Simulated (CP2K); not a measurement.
**C2H7FOSn (SMILES CC[O][SnH2][F]): GFN2-xTB**

What is the energy difference between two shapes of C2H7FOSn at GFN2-xTB? 

The calculation is run with CP2K 2026.2.

4 further runs of the same task are left out: 1 that didn't finish, 3 set aside as unsound or not needed.

## 1. The system as given

C2H7FOSn: 12 atoms, total charge 0, spin state singlet. As SMILES, `CC[O][SnH2][F]`. Geometry: a rough force-field guess. This is one conformer, not always the lowest.

Bond lengths: C1–C2 1.517 Å, C2–O3 1.419 Å, O3–Sn4 2.011 Å, Sn4–F5 1.961 Å, C1–H6 1.131 Å, C1–H7 1.063 Å, C1–H8 1.132 Å, C2–H9 1.115 Å, C2–H10 1.103 Å, Sn4–H11 1.788 Å, Sn4–H12 1.695 Å. Some angles: C1–C2–O3 109.3°, C2–O3–Sn4 105.3°, O3–Sn4–F5 108.0°, C1–C2–H9 103.9°, C1–C2–H10 109.6°, O3–C2–H9 113.3°, O3–C2–H10 110.5°, C2–C1–H6 109.6°, C2–C1–H7 113.4°, C2–C1–H8 107.0°.

## 2. Energy and forces at GFN2-xTB

The input, run.inp:

```
&GLOBAL
 PROJECT run
 RUN_TYPE ENERGY_FORCE
 PRINT_LEVEL MEDIUM
&END

&FORCE_EVAL
 METHOD Quickstep
 &DFT
  CHARGE 0
  MULTIPLICITY 1
  &QS
   METHOD XTB
   EPS_DEFAULT 1.0E-10
   &XTB
    GFN_TYPE TBLITE
    &TBLITE
     METHOD GFN2
    &END
    CHECK_ATOMIC_CHARGES F
   &END
  &END
  &POISSON
   PERIODIC NONE
   POISSON_SOLVER ANALYTIC
  &END
  &SCF
   SCF_GUESS ATOMIC
   EPS_SCF 1.0E-06
   MAX_SCF 150
   ADDED_MOS 2
   &DIAGONALIZATION
    ALGORITHM STANDARD
   &END
   &MIXING
    METHOD DIRECT_P_MIXING
    ALPHA 0.4
   &END
   &SMEAR ON
    METHOD FERMI_DIRAC
    ELECTRONIC_TEMPERATURE [K] 300
   &END
  &END
  # extra output
  &PRINT
   &MOMENTS
    PERIODIC F
    REFERENCE COM
    MAX_MOMENT 1
   &END
   &MO ON
    ENERGIES T
    OCCUPATION_NUMBERS T
    NDIGITS 6
    &EACH
     QS_SCF 0
    &END
    ADD_LAST NUMERIC
   &END
   &HIRSHFELD OFF
   &END
  &END
 &END
 # structure
 &SUBSYS
  &CELL
   ABC [angstrom] 18.9 19.9 21.5
   PERIODIC NONE
  &END
  &COORD
   UNIT bohr
   C     -0.2365937     1.0503098     3.6670135
   C      0.3125607     0.7220644     0.8730535
   O     -1.1209855    -1.3356584    -0.0780457
   Sn     0.0028346    -1.7589571    -3.6836431
   F     -1.3095802     1.1045449    -5.6344074
   H      0.7555125     2.7983064     4.3911566
   H      0.2139170    -0.5714532     4.7643775
   H     -2.3069777     1.5594020     3.8403014
   H      2.3922043     0.3924961     0.8002990
   H     -0.1678077     2.4768640    -0.1438082
   H     -1.5756536    -4.5283507    -4.8063294
   H      3.1862672    -2.0138811    -3.9255281
  &END
  &TOPOLOGY
   &CENTER_COORDINATES
   &END
  &END
 &END
 &PRINT
  &FORCES ON
  &END
 &END
&END
```

Run with:

```sh
OMP_NUM_THREADS=1 cp2k.psmp -i run.inp > run.out 2>&1
```

Output:

```text
CP2K| version string:                                       CP2K version 2026.2
[...]
 GLOBAL| Method name                                                        CP2K
[...]
 GLOBAL| Run type                                                   ENERGY_FORCE
[...]
                             - Atoms:                                         12
[...]
                             - Spherical basis functions:                     32
[...]
 Number of electrons:                                                         32
[...]
  *** SCF run converged in    30 steps ***
[...]
  Fermi energy:                                                -0.31436982061594
[...]
 TB_DIPOLE| Moment [Debye]          2.34562269      -1.47685932       0.41222914
 TB_DIPOLE| Derivative [a.u.]       0.00000000       0.00000000       0.00000000
[...]
 ENERGY| Total FORCE_EVAL ( QS ) energy [hartree]            -18.733845043819656
 FORCES| Atomic forces [hartree/bohr]
 FORCES|   Atom     x               y               z               |f|
 FORCES|      1 -2.80451634E-02  4.71422780E-02  4.82706736E-04   5.48557980E-02
 FORCES|      2  4.64264188E-03 -8.03934157E-04  1.62230471E-02   1.68934215E-02
 FORCES|      3  1.72203513E-02  1.22497403E-02 -1.16254366E-02   2.41194405E-02
 FORCES|      4 -1.87813007E-02 -2.85096167E-02 -3.47474793E-03   3.43163135E-02
 FORCES|      5  2.71042314E-03  4.45691437E-04  2.15319042E-03   3.49016668E-03
 FORCES|      6 -4.50211271E-03 -2.21170312E-02 -6.94933552E-03   2.36162095E-02
 FORCES|      7  2.12078264E-03 -9.09831195E-03  5.15153373E-03   1.06684253E-02
 FORCES|      8  1.99141461E-02 -1.24806759E-02  2.29072832E-03   2.36132997E-02
 FORCES|      9 -6.68434162E-03 -3.15956313E-04 -9.01468575E-03   1.12269680E-02
 FORCES|     10  3.00747528E-03 -2.69465276E-03  3.00752196E-03   5.03500242E-03
 FORCES|     11  4.42083028E-03  1.14714109E-02  2.37260050E-03   1.25206327E-02
 FORCES|     12  3.97626785E-03  4.71105828E-03 -6.17122966E-04   6.19561271E-03
 FORCES| Sum    -3.46944695E-17  3.55618313E-17  7.37257477E-18
[...]
```

It took 0.26 s on 1 thread of Arm Neoverse V2, shared host.

## 3. The distorted shape, same level

The input, job.inp:

```
&GLOBAL
    PROJECT job
    RUN_TYPE ENERGY_FORCE
    PRINT_LEVEL MEDIUM
&END
&FORCE_EVAL
    METHOD QS
    &DFT
        CHARGE 0
        MULTIPLICITY 1
        &QS
            METHOD XTB
            EPS_DEFAULT 1.0E-10
            &XTB
                GFN_TYPE TBLITE
                &TBLITE
                    METHOD GFN2
                &END
                CHECK_ATOMIC_CHARGES F
            &END
        &END
        &POISSON
            PERIODIC NONE
            POISSON_SOLVER ANALYTIC
        &END
        &SCF
            SCF_GUESS ATOMIC
            EPS_SCF 1.0E-06
            MAX_SCF 150
            ADDED_MOS 2
            &DIAGONALIZATION
                ALGORITHM STANDARD
            &END
            &MIXING
                METHOD DIRECT_P_MIXING
                ALPHA 0.4
            &END
            &SMEAR ON
                METHOD FERMI_DIRAC
                ELECTRONIC_TEMPERATURE [K] 300
            &END
        &END
        &PRINT
            &MOMENTS
                PERIODIC F
                REFERENCE COM
                MAX_MOMENT 1
            &END
            &MO ON
                ENERGIES T
                OCCUPATION_NUMBERS T
                NDIGITS 6
                &EACH
                    QS_SCF 0
                &END
                ADD_LAST NUMERIC
            &END
            &HIRSHFELD OFF
            &END
        &END
    &END
    &SUBSYS
        &CELL
            ABC [angstrom] 18.9 19.9 21.7
            PERIODIC NONE
        &END
        &COORD
            UNIT bohr
            C      0.0819858     1.0827866     3.4174412
            C      0.2610959     0.8323393     0.7424356
            O     -1.1115445    -1.5493638    -0.0065290
            Sn     0.1035286    -1.7960467    -3.6788319
            F     -1.2405221     1.0848804    -5.8227356
            H      0.9276363     2.8581219     4.4635955
            H      0.1158534    -0.4039290     4.9842509
            H     -2.3401046     1.4940420     3.8502414
            H      2.0968401     0.3637061     0.7116501
            H     -0.2093439     2.4417076    -0.2124865
            H     -1.5280363    -4.5831490    -4.8804842
            H      3.0543133    -1.7625135    -3.8180348
        &END
        &TOPOLOGY
            &CENTER_COORDINATES
            &END
        &END
    &END
    &PRINT
        &FORCES ON
        &END
    &END
&END
```

Run with:

```sh
OMP_NUM_THREADS=1 cp2k.psmp -i job.inp > job.out 2>&1
```

Output:

```text
CP2K| version string:                                       CP2K version 2026.2
[...]
 GLOBAL| Method name                                                        CP2K
[...]
 GLOBAL| Run type                                                   ENERGY_FORCE
[...]
                             - Atoms:                                         12
[...]
                             - Spherical basis functions:                     32
[...]
 Number of electrons:                                                         32
[...]
  *** SCF run converged in    26 steps ***
[...]
  Fermi energy:                                                -0.31534352930036
[...]
 TB_DIPOLE| Moment [Debye]          3.25467617      -1.28194792       0.32622204
 TB_DIPOLE| Derivative [a.u.]       0.00000000       0.00000000       0.00000000
[...]
 ENERGY| Total FORCE_EVAL ( QS ) energy [hartree]            -18.658362390446641
 FORCES| Atomic forces [hartree/bohr]
 FORCES|   Atom     x               y               z               |f|
 FORCES|      1 -1.09810356E-01  4.98960377E-02  1.38476219E-01   1.83639843E-01
 FORCES|      2 -2.91536535E-02 -7.55072358E-02  1.50482655E-02   8.23269608E-02
 FORCES|      3  2.12870393E-02  4.48236497E-02 -1.99684388E-02   5.34886545E-02
 FORCES|      4 -6.61028106E-02 -2.67297927E-02 -4.85936008E-03   7.14680122E-02
 FORCES|      5  6.77145278E-03 -8.09703555E-03  1.00842494E-02   1.45981726E-02
 FORCES|      6 -8.47500252E-03 -3.05165108E-02 -3.28062262E-02   4.55996883E-02
 FORCES|      7  1.86593460E-02  4.48753686E-03 -4.08836371E-02   4.51639343E-02
 FORCES|      8  5.59264497E-02 -2.04804257E-03 -1.07888211E-02   5.69943937E-02
 FORCES|      9  8.09623474E-02 -1.25457238E-02 -2.91326189E-02   8.69540475E-02
 FORCES|     10 -1.85478750E-02  3.71412117E-02 -2.61723551E-02   4.90763226E-02
 FORCES|     11  8.36500177E-03  1.44571243E-02  3.76120842E-03   1.71209926E-02
 FORCES|     12  4.01180602E-02  4.63878106E-03 -2.75848496E-03   4.04794551E-02
 FORCES| Sum    -2.91433544E-16  8.32667268E-17  2.36356074E-16
[...]
```

Run time: 0.24 s. Hardware: 1 thread of Arm Neoverse V2, shared host.

## 4. Outcome

Level: GFN2-xTB.

| quantity | value |
| --- | --- |
| first shape: total energy | -18.73385 Eh |
| first shape: dipole moment (from atomic charges alone) | 2.80 D |
| first shape: HOMO energy | -11.57 eV |
| first shape: LUMO energy | -7.68 eV |
| first shape: HOMO–LUMO gap | 3.89 eV |
| first shape: largest force on an atom | 2.821 eV/Å |
| distorted shape: total energy | -18.65836 Eh |
| distorted shape: dipole moment (from atomic charges alone) | 3.51 D |
| distorted shape: HOMO energy | -11.29 eV |
| distorted shape: LUMO energy | -7.70 eV |
| distorted shape: HOMO–LUMO gap | 3.58 eV |
| distorted shape: largest force on an atom | 9.443 eV/Å |
| energy change with the atoms displaced | 2.054 eV |

**Reading.** With the atoms displaced the energy rises by 2.05 eV (198 kJ/mol). The first shape isn't relaxed at this level, so the change isn't measured from a minimum. The largest force (first shape) is 2.82 eV/Å: the shape isn't a stationary point for this species at this level. The dipole (first shape) comes from point charges on the atoms alone, without atomic dipoles, so it is partial. The dipole (distorted shape) comes from point charges on the atoms alone, without atomic dipoles, so it is partial.
